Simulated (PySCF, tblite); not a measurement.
# C4H5B: changes of charge, electronic excitations, EPR parameters, part 4 of 4

tblite 0.8.0 and PySCF 2.14.0. Atoms count from 0. Earlier steps stand in the parts before.

### 32 Single point (C4H5B− (doublet)): PBE0-D3(BJ)/6-31G*

Geometry: GFN2-xTB, that of another charge or spin state.

The job: settings as JSON, then the geometry in Å.

```
{"job": {"kind": "sp", "xc": "PBE0", "basis": "6-31G*", "d3": "d3bj", "grid": 2}, "charge": -1, "multiplicity": 2}
B     -0.082610     1.303776     0.114907
C     -1.235515     0.260603    -0.138362
C     -0.674997    -0.951576    -0.187665
C      0.797216    -0.874456     0.011065
C      1.197587     0.388109     0.189174
H     -0.158568     2.461483     0.220338
H     -2.294480     0.421035    -0.260427
H     -1.172513    -1.895886    -0.348065
H      1.412706    -1.761070     0.003017
H      2.228940     0.657290     0.350964
```

Standard output:

```text
final grid: 82904 points
cycle   1  E = -179.9816342294  dE = -2.941e-03  |g| = 2.096e-01  |ddm| = 8.293e-01
cycle   2  E = -179.9799116064  dE =  1.723e-03  |g| = 2.209e-01  |ddm| = 6.314e-01
cycle   3  E = -180.0069840141  dE = -2.707e-02  |g| = 1.236e-02  |ddm| = 2.922e-01
cycle   4  E = -180.0070724495  dE = -8.844e-05  |g| = 4.102e-03  |ddm| = 2.000e-02
cycle   5  E = -180.0070848517  dE = -1.240e-05  |g| = 2.617e-03  |ddm| = 8.173e-03
cycle   6  E = -180.0070896072  dE = -4.756e-06  |g| = 9.963e-04  |ddm| = 3.803e-03
cycle   7  E = -180.0070911003  dE = -1.493e-06  |g| = 2.760e-04  |ddm| = 2.573e-03
cycle   8  E = -180.0070913157  dE = -2.155e-07  |g| = 7.309e-05  |ddm| = 1.217e-03
cycle   9  E = -180.0070913368  dE = -2.104e-08  |g| = 1.841e-05  |ddm| = 3.842e-04
cycle  10  E = -180.0070913378  dE = -1.026e-09  |g| = 2.968e-06  |ddm| = 9.366e-05
converged SCF energy = -180.0070913378
```

Wall time 3 s (1 thread of Arm Neoverse V2, shared host); peak memory 0.51 GiB.

### 33 Single point (C₄H₅B): PBE0-D3(BJ)/6-31G*

Geometry: GFN2-xTB, that of another charge or spin state.

The job: settings as JSON, then the geometry in Å.

```
{"job": {"kind": "sp", "xc": "PBE0", "basis": "6-31G*", "d3": "d3bj", "grid": 2}, "charge": 0, "multiplicity": 1}
B     -0.081823     1.296234     0.107964
C     -1.208415     0.284741    -0.142636
C     -0.643055    -0.965950    -0.190811
C      0.772344    -0.890800     0.004445
C      1.169859     0.411192     0.187495
H     -0.159863     2.487995     0.215938
H     -2.286387     0.418863    -0.273866
H     -1.168248    -1.909929    -0.353911
H      1.418113    -1.772282     0.001038
H      2.223007     0.658554     0.354233
```

Standard output:

```text
coarse grid: 8536 points
cycle   1  E = -179.9755282905  dE =  6.908e-01  |g| = 4.005e-01  |ddm| = 3.114e+00
cycle   2  E = -179.9410214731  dE =  3.451e-02  |g| = 5.361e-01  |ddm| = 9.351e-01
cycle   3  E = -180.0149296077  dE = -7.391e-02  |g| = 1.455e-01  |ddm| = 6.397e-01
cycle   4  E = -180.0207476333  dE = -5.818e-03  |g| = 2.423e-02  |ddm| = 1.538e-01
cycle   5  E = -180.0209075715  dE = -1.599e-04  |g| = 1.861e-03  |ddm| = 2.698e-02
cycle   6  E = -180.0209085002  dE = -9.287e-07  |g| = 3.038e-04  |ddm| = 2.509e-03
final grid: 82904 points
cycle   7  E = -179.9789407729  dE = -1.696e-05  |g| = 6.176e-03  |ddm| = 1.962e-02
cycle   8  E = -179.9789390266  dE =  1.746e-06  |g| = 6.799e-03  |ddm| = 1.421e-02
cycle   9  E = -179.9789513963  dE = -1.237e-05  |g| = 1.383e-03  |ddm| = 7.562e-03
cycle  10  E = -179.9789519175  dE = -5.212e-07  |g| = 2.183e-04  |ddm| = 1.420e-03
cycle  11  E = -179.9789519299  dE = -1.239e-08  |g| = 1.473e-05  |ddm| = 1.925e-04
cycle  12  E = -179.9789519299  dE = -4.860e-11  |g| = 9.106e-06  |ddm| = 3.197e-05
converged SCF energy = -179.9789519299
```

Wall time 1.4 s (1 thread of Arm Neoverse V2, shared host); peak memory 0.51 GiB.

### 34 Single point (C₄H₅B− (doublet), [BH-]1C=CC=C1): PBE0-D3(BJ)/6-31G*

Geometry: GFN2-xTB.

The job, as its differences from that of step 33:

```diff
@@ -1,2 +1,2 @@
-{"job": {"kind": "sp", "xc": "PBE0", "basis": "6-31G*", "d3": "d3bj", "grid": 2}, "charge": 0, "multiplicity": 1}
+{"job": {"kind": "sp", "xc": "PBE0", "basis": "6-31G*", "d3": "d3bj", "grid": 2}, "charge": -1, "multiplicity": 2}
 B     -0.081823     1.296234     0.107964
```

Standard output:

```text
final grid: 82904 points
cycle   1  E = -179.9835364179  dE = -9.211e-04  |g| = 2.221e-01  |ddm| = 8.292e-01
cycle   2  E = -179.9794448282  dE =  4.092e-03  |g| = 2.416e-01  |ddm| = 6.531e-01
cycle   3  E = -180.0117919875  dE = -3.235e-02  |g| = 1.269e-02  |ddm| = 3.074e-01
cycle   4  E = -180.0118829037  dE = -9.092e-05  |g| = 4.036e-03  |ddm| = 2.033e-02
cycle   5  E = -180.0118926925  dE = -9.789e-06  |g| = 2.661e-03  |ddm| = 7.924e-03
cycle   6  E = -180.0118970444  dE = -4.352e-06  |g| = 8.310e-04  |ddm| = 3.488e-03
cycle   7  E = -180.0118979849  dE = -9.406e-07  |g| = 2.425e-04  |ddm| = 1.939e-03
cycle   8  E = -180.0118981551  dE = -1.702e-07  |g| = 6.609e-05  |ddm| = 1.097e-03
cycle   9  E = -180.0118981728  dE = -1.768e-08  |g| = 2.686e-05  |ddm| = 3.535e-04
cycle  10  E = -180.0118981738  dE = -1.068e-09  |g| = 2.491e-05  |ddm| = 8.778e-05
converged SCF energy = -180.0118981738
```

Wall time 3 s (1 thread of Arm Neoverse V2, shared host); peak memory 0.51 GiB.

### 35 Changes of charge: PBE0-D3(BJ)/6-31G*

This step combines the energies above: geometries from GFN2-xTB, zero-point and thermal terms from GFN2-xTB.

The job: settings as JSON, then the geometry in Å.

```
{"job": {"kind": "rx", "dirs": [1, -1], "level": {"xc": "PBE0", "basis": "6-31G*", "d3": "d3bj"}}, "charge": 0, "multiplicity": 1}
B     -0.082610     1.303776     0.114907
C     -1.235515     0.260603    -0.138362
C     -0.674997    -0.951576    -0.187665
C      0.797216    -0.874456     0.011065
C      1.197587     0.388109     0.189174
H     -0.158568     2.461483     0.220338
H     -2.294480     0.421035    -0.260427
H     -1.172513    -1.895886    -0.348065
H      1.412706    -1.761070     0.003017
H      2.228940     0.657290     0.350964
```

Output (the driver's rows laid out field by field):

```text
ionisation and electron attachment, PBE0-D3(BJ)/6-31G* // GFN2-xTB

row 1
  change                  oxidation
  charge                  1
  multiplicity            2
  vertical_ev             8.5183
  vertical_s2             0.76
  formula                 C4H5B
  smiles                  B1[CH][CH+]C=C1
  kept                    yes
  pieces                  1
  point_group             Cs
  adiabatic_electronic_ev 8.3239
  adiabatic_ev            8.2661
  free_energy_ev          8.2379
  s2                      0.765
  bonds_moved             2 3 1.488 1.438; 3 4 1.336 1.376; 1 2 1.336 1.376; 0 4 1.576 1.559
  spin_on                 4 C 0.438; 1 C 0.438; 2 C 0.089; 3 C 0.089
  charge_moved            1 C 0.2; 4 C 0.2; 3 C 0.09; 2 C 0.089
  vertical_back_ev        7.7854
  relaxation_parent_ev    0.5385
  relaxation_ion_ev       0.1943
  reorganisation_ev       0.7328

row 2
  change                  reduction
  charge                  -1
  multiplicity            2
  vertical_ev             0.5654
  vertical_s2             0.755
  formula                 C4H5B
  smiles                  [BH-]1C=CC=C1
  kept                    yes
  pieces                  1
  point_group             C2v
  adiabatic_electronic_ev 0.6962
  adiabatic_ev            0.7567
  free_energy_ev          0.7583
  s2                      0.754
  bonds_moved             2 3 1.488 1.431; 0 4 1.576 1.535; 0 1 1.575 1.535; 3 4 1.336 1.374
  spin_on                 0 B 0.502; 2 C 0.196; 3 C 0.195
  charge_moved            0 B -0.325; 3 C -0.106; 2 C -0.106
  vertical_back_ev        0.8965
  relaxation_parent_ev    0.2004
  relaxation_ion_ev       0.1308
  reorganisation_ev       0.3312
```

Wall time 16 s (1 thread of Arm Neoverse V2, shared host); peak memory 0.51 GiB.

Energy taken up on oxidation, or given off on reduction (eV; adiabatic with zero-point energy):

| change | product | vertical | adiabatic | free energy | reorganisation | ⟨S²⟩ |
| --- | --- | --- | --- | --- | --- | --- |
| oxidation (multiplicity 2) | B1[CH][CH+]C=C1 | 8.52 | 8.27 | 8.24 | 0.73 | 0.77 |
| reduction (multiplicity 2) | [BH-]1C=CC=C1 | 0.57 | 0.76 | 0.76 | 0.33 | 0.75 |

On oxidation to multiplicity 2 charge changes most on C1 (+0.20 e), C4 (+0.20 e), C3 (+0.09 e); the spin sits on C4 (0.44), C1 (0.44), C2 (0.09); the bond C2–C3 goes from 1.488 to 1.438 Å.

On reduction to multiplicity 2 charge changes most on B0 (-0.33 e), C3 (-0.11 e), C2 (-0.11 e); the spin sits on B0 (0.50), C2 (0.20), C3 (0.20); the bond C2–C3 goes from 1.488 to 1.431 Å.

### 36 What came out

What follows sums up all 4 parts.

| quantity | value |
| --- | --- |
| strongest single infrared mode (GFN2-xTB) | 788 cm⁻¹, 170 km/mol |
| zero-point energy (GFN2-xTB) | 46.8 kcal/mol |
| ionisation energy (PBE0-D3(BJ)/ma-def2-TZVP) | vertical 8.67 eV, adiabatic 8.43 eV |
| electron affinity (PBE0-D3(BJ)/ma-def2-TZVP) | vertical 1.12 eV, adiabatic 1.28 eV |
| lowest singlet (PBE0/def2-SVPD) | 2.28 eV (543 nm), f = 0.003 |
| brightest single state of those computed | state 5, 5.98 eV, f = 0.056 |
| ionisation energy (BHandHLYP/pcseg-1) | vertical 8.55 eV, adiabatic 8.43 eV |
| electron affinity (BHandHLYP/pcseg-1) | vertical 0.74 eV, adiabatic 0.91 eV |
| ionisation energy (PBE0-D3(BJ)/6-31G*) | vertical 8.52 eV, adiabatic 8.27 eV |
| electron affinity (PBE0-D3(BJ)/6-31G*) | vertical 0.57 eV, adiabatic 0.76 eV |

No mode is imaginary among the 24: a minimum at this level. The strongest single mode, at 788 cm⁻¹, has its largest shares on B0, H5, H7 and H8 (the list is cut at 4 atoms). GFN2-xTB is a fitted tight-binding method: band positions and strengths are rough. Its intensities can rank the bands wrongly. At PBE0-D3(BJ)/ma-def2-TZVP, relaxation with the zero-point term after oxidation moves the energy taken up from 8.67 eV (vertical) to 8.43 eV (adiabatic, with zero-point energy). At PBE0-D3(BJ)/ma-def2-TZVP, relaxation with the zero-point term after reduction moves the energy given off from 1.12 eV (vertical) to 1.28 eV (adiabatic, with zero-point energy). The first singlet state (HOMO→LUMO 0.99) lies at 2.28 eV and is weak; of the 6 states computed, the strongest absorption comes from state 5 at 5.98 eV.
